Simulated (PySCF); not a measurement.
# CH₄F₃PSi: core binding energies at several levels of theory, part 4 of 4

PySCF 2.14.0. Atoms count from 0.

### Step 10. Core holes by ΔSCF: SCAN, non-relativistic

The job: settings as JSON, then the geometry in Å.

```
{"job": {"kind": "xps", "x2c": false}, "charge": 0, "multiplicity": 1}
F     -1.367645    -1.210376     1.010502
C     -1.438519    -0.317354     0.009041
F     -2.508750     0.454692     0.241811
F     -1.678586    -1.003859    -1.115160
Si     0.189507     0.723448    -0.118810
P      1.854322    -0.745532    -0.529069
H      0.309476     1.486586     1.156288
H      0.024795     1.655490    -1.269030
H      1.799264    -1.273248     0.797951
H      2.867946     0.209012    -0.204434
```

With the program's defaults for keys left out, this is: delta-SCF UKS SCAN, pcX-2 on the ionised atom, pcseg-1 elsewhere, non-relativistic.

What it wrote:

```text
ground state, core basis on atom 0 (F), 143 functions
  cycle   1  E = -970.68868293  |g| = 7.92e-01
  cycle   2  E = -970.47832811  |g| = 1.41e+00
  cycle   3  E = -970.78861767  |g| = 5.94e-02
  cycle   4  E = -970.78904165  |g| = 4.57e-02
  cycle   5  E = -970.78943319  |g| = 1.17e-02
  cycle   6  E = -970.78945157  |g| = 4.13e-03
  cycle   7  E = -970.78945854  |g| = 9.64e-04
  cycle   8  E = -970.78945764  |g| = 2.29e-04
  E(ground) = -970.83618759 Eh
hole in F 1s of atom 0
  cycle   1  E = -944.42071791  |g| = 2.58e+00
  cycle   2  E = -942.56542760  |g| = 2.58e+00
  cycle   3  E = -944.56693107  |g| = 1.10e+00
  cycle   4  E = -945.27469310  |g| = 3.25e-01
  cycle   5  E = -945.29671241  |g| = 1.88e-01
  cycle   6  E = -945.30724003  |g| = 7.24e-02
  cycle   7  E = -945.30907502  |g| = 1.27e-02
  cycle   8  E = -945.30913243  |g| = 7.68e-03
  cycle   9  E = -945.30915094  |g| = 1.84e-03
  cycle  10  E = -945.30915264  |g| = 5.10e-04
  cycle  11  E = -945.30915335  |g| = 1.41e-04
  E(ion) = -945.36320567 Eh   <S^2> = 0.7572   hole on atom = 1.000   binding energy = 693.155 eV
ground state, core basis on atom 1 (C), 143 functions
  cycle   1  E = -970.76068927  |g| = 9.85e-02
  cycle   2  E = -970.75809181  |g| = 1.56e-01
  cycle   3  E = -970.76190012  |g| = 1.23e-02
  cycle   4  E = -970.76191666  |g| = 6.84e-03
  cycle   5  E = -970.76192915  |g| = 1.30e-03
  cycle   6  E = -970.76192700  |g| = 3.61e-04
  E(ground) = -970.80578444 Eh
hole in C 1s of atom 1
  cycle   1  E = -959.28350955  |g| = 1.50e+00
  cycle   2  E = -951.41897881  |g| = 3.77e+00
  cycle   3  E = -959.56361103  |g| = 7.13e-01
  cycle   4  E = -959.72133629  |g| = 5.63e-01
  cycle   5  E = -959.82196253  |g| = 1.38e-01
  cycle   6  E = -959.82717259  |g| = 7.11e-02
  cycle   7  E = -959.82894120  |g| = 1.87e-02
  cycle   8  E = -959.82904444  |g| = 6.91e-03
  cycle   9  E = -959.82907432  |g| = 2.15e-03
  cycle  10  E = -959.82907988  |g| = 1.00e-03
  cycle  11  E = -959.82907938  |g| = 3.89e-04
  E(ion) = -959.87569874 Eh   <S^2> = 0.7711   hole on atom = 1.000   binding energy = 297.423 eV
ground state, core basis on atom 4 (Si), 154 functions
  cycle   1  E = -970.78526511  |g| = 2.83e-02
  cycle   2  E = -970.78528634  |g| = 1.65e-02
  cycle   3  E = -970.78531642  |g| = 9.78e-03
  cycle   4  E = -970.78533758  |g| = 2.54e-03
  cycle   5  E = -970.78533584  |g| = 7.23e-04
  cycle   6  E = -970.78533557  |g| = 1.49e-04
  E(ground) = -970.78915961 Eh
hole in Si 1s of atom 4
  cycle   1  E = -901.99284804  |g| = 4.32e+00
  cycle   2  E = -901.86426100  |g| = 2.22e+00
  cycle   3  E = -902.43672615  |g| = 9.65e-01
  cycle   4  E = -902.97797785  |g| = 3.75e-01
  cycle   5  E = -903.04550267  |g| = 1.38e-01
  cycle   6  E = -903.05136847  |g| = 5.30e-02
  cycle   7  E = -903.05258831  |g| = 1.41e-02
  cycle   8  E = -903.05269253  |g| = 6.09e-03
  cycle   9  E = -903.05270375  |g| = 2.07e-03
  cycle  10  E = -903.05270726  |g| = 6.58e-04
  cycle  11  E = -903.05270685  |g| = 2.08e-04
  E(ion) = -903.06565967 Eh   <S^2> = 0.7526   hole on atom = 1.000   binding energy = 1842.850 eV
hole in Si 2p of atom 4
  cycle   1  E = -966.48254894  |g| = 1.23e+00
  cycle   2  E = -966.15706179  |g| = 1.23e+00
  cycle   3  E = -966.71782389  |g| = 3.87e-01
  cycle   4  E = -966.80548779  |g| = 1.24e-01
  cycle   5  E = -966.81003173  |g| = 6.14e-02
  cycle   6  E = -966.81175311  |g| = 1.31e-02
  cycle   7  E = -966.81183228  |g| = 5.11e-03
  cycle   8  E = -966.81184362  |g| = 2.07e-03
  cycle   9  E = -966.81184515  |g| = 7.26e-04
  cycle  10  E = -966.81184553  |g| = 3.34e-04
  E(ion) = -966.82981635 Eh   <S^2> = 0.7530   hole on atom = 1.002   binding energy = 107.739 eV
  2p3/2 = 107.517 eV   2p1/2 = 108.134 eV
ground state, core basis on atom 5 (P), 154 functions
  cycle   1  E = -970.77882869  |g| = 5.22e-02
  cycle   2  E = -970.77851797  |g| = 5.56e-02
  cycle   3  E = -970.77928633  |g| = 7.08e-03
  cycle   4  E = -970.77930125  |g| = 3.95e-03
  cycle   5  E = -970.77930469  |g| = 1.16e-03
  cycle   6  E = -970.77930178  |g| = 1.01e-04
  E(ground) = -970.79438983 Eh
hole in P 1s of atom 5
  cycle   1  E = -890.82716317  |g| = 4.68e+00
  cycle   2  E = -890.69377706  |g| = 2.24e+00
  cycle   3  E = -891.18273973  |g| = 1.08e+00
  cycle   4  E = -891.91186213  |g| = 3.29e-01
  cycle   5  E = -891.95069893  |g| = 2.17e-01
  cycle   6  E = -891.96595786  |g| = 4.72e-02
  cycle   7  E = -891.96656506  |g| = 1.74e-02
  cycle   8  E = -891.96671945  |g| = 4.51e-03
  cycle   9  E = -891.96672945  |g| = 2.05e-03
  cycle  10  E = -891.96673144  |g| = 5.75e-04
  cycle  11  E = -891.96673108  |g| = 2.48e-04
  E(ion) = -891.98232631 Eh   <S^2> = 0.7520   hole on atom = 1.000   binding energy = 2144.585 eV
hole in P 2p of atom 5
  cycle   1  E = -965.33973851  |g| = 1.38e+00
  cycle   2  E = -965.18715580  |g| = 1.19e+00
  cycle   3  E = -965.67139814  |g| = 3.05e-01
  cycle   4  E = -965.71897892  |g| = 1.48e-01
  cycle   5  E = -965.72448804  |g| = 7.68e-02
  cycle   6  E = -965.72666157  |g| = 1.25e-02
  cycle   7  E = -965.72671617  |g| = 5.11e-03
  cycle   8  E = -965.72673082  |g| = 1.23e-03
  cycle   9  E = -965.72673210  |g| = 1.02e-03
  cycle  10  E = -965.72673311  |g| = 4.14e-04
  E(ion) = -965.75261539 Eh   <S^2> = 0.7534   hole on atom = 1.002   binding energy = 137.194 eV
  2p3/2 = 136.968 eV   2p1/2 = 137.847 eV
```

Wall time 30 s (1 thread of Arm Neoverse V1, shared host); peak memory 0.56 GiB.

Binding energies by hole, beside the orbital energy of the ground state; the difference holds orbital relaxation and, for a density functional, its self-interaction error:

| hole | stands for | environment | ΔSCF (eV; 2p as the shell's mean) | −ε (eV) | ⟨S²⟩ |
| --- | --- | --- | --- | --- | --- |
| F1s on F0 | F0, F2, F3 | fluorine of a CF3 group | 693.16 | 667.2 | 0.757 |
| C1s on C1 | C1 | CF3 carbon | 297.42 | 280.0 | 0.771 |
| Si1s on Si4 | Si4 | silicon bonded to C, P, 2 H | 1842.85 | 1790.1 | 0.753 |
| Si2p on Si4 | Si4 | silicon bonded to C, P, 2 H | 107.72 | 97.2 | 0.753 |
| P1s on P5 | P5 | phosphorus bonded to Si, 2 H | 2144.59 | 2087.6 | 0.752 |
| P2p on P5 | P5 | phosphorus bonded to Si, 2 H | 137.26 | 126.2 | 0.753 |

Each hole run stands for the others of its class of like atoms.

With the spin-orbit splitting: Si4 2p3/2 107.52, 2p1/2 108.13 eV; P5 2p3/2 136.97, 2p1/2 137.85 eV. The table gives each 2p level as the mean over the whole 2p shell (two parts 2p3/2, one part 2p1/2), which differs a little from the single hole in the log.

### Step 11. Results

The summary covers parts 1 to 4.

```
                                           quantity                 value
                                        point group                    C1
               rotational constants (main isotopes)  3.93, 1.31, 1.22 GHz
                   F1s binding energies, SCAN/pcX-2          F0 693.79 eV
                   C1s binding energies, SCAN/pcX-2          C1 297.51 eV
                  Si1s binding energies, SCAN/pcX-2        Si4 1847.19 eV
                  Si2p binding energies, SCAN/pcX-2         Si4 107.67 eV
                   P1s binding energies, SCAN/pcX-2         P5 2150.43 eV
                   P2p binding energies, SCAN/pcX-2          P5 137.21 eV
                  F1s binding energies, B3LYP/pcX-2          F0 693.47 eV
                  C1s binding energies, B3LYP/pcX-2          C1 297.54 eV
                 Si1s binding energies, B3LYP/pcX-2        Si4 1845.83 eV
                 Si2p binding energies, B3LYP/pcX-2         Si4 107.64 eV
                  P1s binding energies, B3LYP/pcX-2         P5 2148.69 eV
                  P2p binding energies, B3LYP/pcX-2          P5 137.01 eV
                   F1s binding energies, PBE0/pcX-2          F0 692.90 eV
                   C1s binding energies, PBE0/pcX-2          C1 297.02 eV
                  Si1s binding energies, PBE0/pcX-2        Si4 1845.03 eV
                  Si2p binding energies, PBE0/pcX-2         Si4 107.34 eV
                   P1s binding energies, PBE0/pcX-2         P5 2147.99 eV
                   P2p binding energies, PBE0/pcX-2          P5 136.78 eV
                    F1s binding energies, PBE/pcX-2          F0 692.54 eV
                    C1s binding energies, PBE/pcX-2          C1 296.25 eV
                   Si1s binding energies, PBE/pcX-2        Si4 1843.77 eV
                   Si2p binding energies, PBE/pcX-2         Si4 106.93 eV
                    P1s binding energies, PBE/pcX-2         P5 2146.68 eV
                    P2p binding energies, PBE/pcX-2          P5 136.37 eV
                     F1s binding energies, HF/pcX-2          F0 693.16 eV
                     C1s binding energies, HF/pcX-2          C1 298.10 eV
                    Si1s binding energies, HF/pcX-2        Si4 1848.27 eV
                    Si2p binding energies, HF/pcX-2         Si4 107.33 eV
                     P1s binding energies, HF/pcX-2         P5 2151.46 eV
                     P2p binding energies, HF/pcX-2          P5 136.71 eV
                   F1s binding energies, SCAN/pcX-1          F0 693.97 eV
                   C1s binding energies, SCAN/pcX-1          C1 297.54 eV
                  Si1s binding energies, SCAN/pcX-1        Si4 1847.21 eV
                  Si2p binding energies, SCAN/pcX-1         Si4 107.79 eV
                   P1s binding energies, SCAN/pcX-1         P5 2150.47 eV
                   P2p binding energies, SCAN/pcX-1          P5 137.35 eV
               F1s binding energies, SCAN/def2-TZVP          F0 694.51 eV
               C1s binding energies, SCAN/def2-TZVP          C1 297.82 eV
              Si1s binding energies, SCAN/def2-TZVP        Si4 1851.02 eV
              Si2p binding energies, SCAN/def2-TZVP         Si4 107.91 eV
               P1s binding energies, SCAN/def2-TZVP         P5 2154.51 eV
               P2p binding energies, SCAN/def2-TZVP          P5 137.57 eV
 F1s binding energies, SCAN/pcX-2, non-relativistic          F0 693.16 eV
 C1s binding energies, SCAN/pcX-2, non-relativistic          C1 297.42 eV
Si1s binding energies, SCAN/pcX-2, non-relativistic        Si4 1842.85 eV
Si2p binding energies, SCAN/pcX-2, non-relativistic         Si4 107.72 eV
 P1s binding energies, SCAN/pcX-2, non-relativistic         P5 2144.59 eV
 P2p binding energies, SCAN/pcX-2, non-relativistic          P5 137.26 eV
```

In words: Single values in the summary come from the first run of each kind that ended normally (SCAN/pcX-2), which need not be the best level. The optimisation took 9 steps and gained 0.126 eV; among the close pairs (by a distance rule), Si4–P5 changed most, from 2.214 to 2.258 Å.
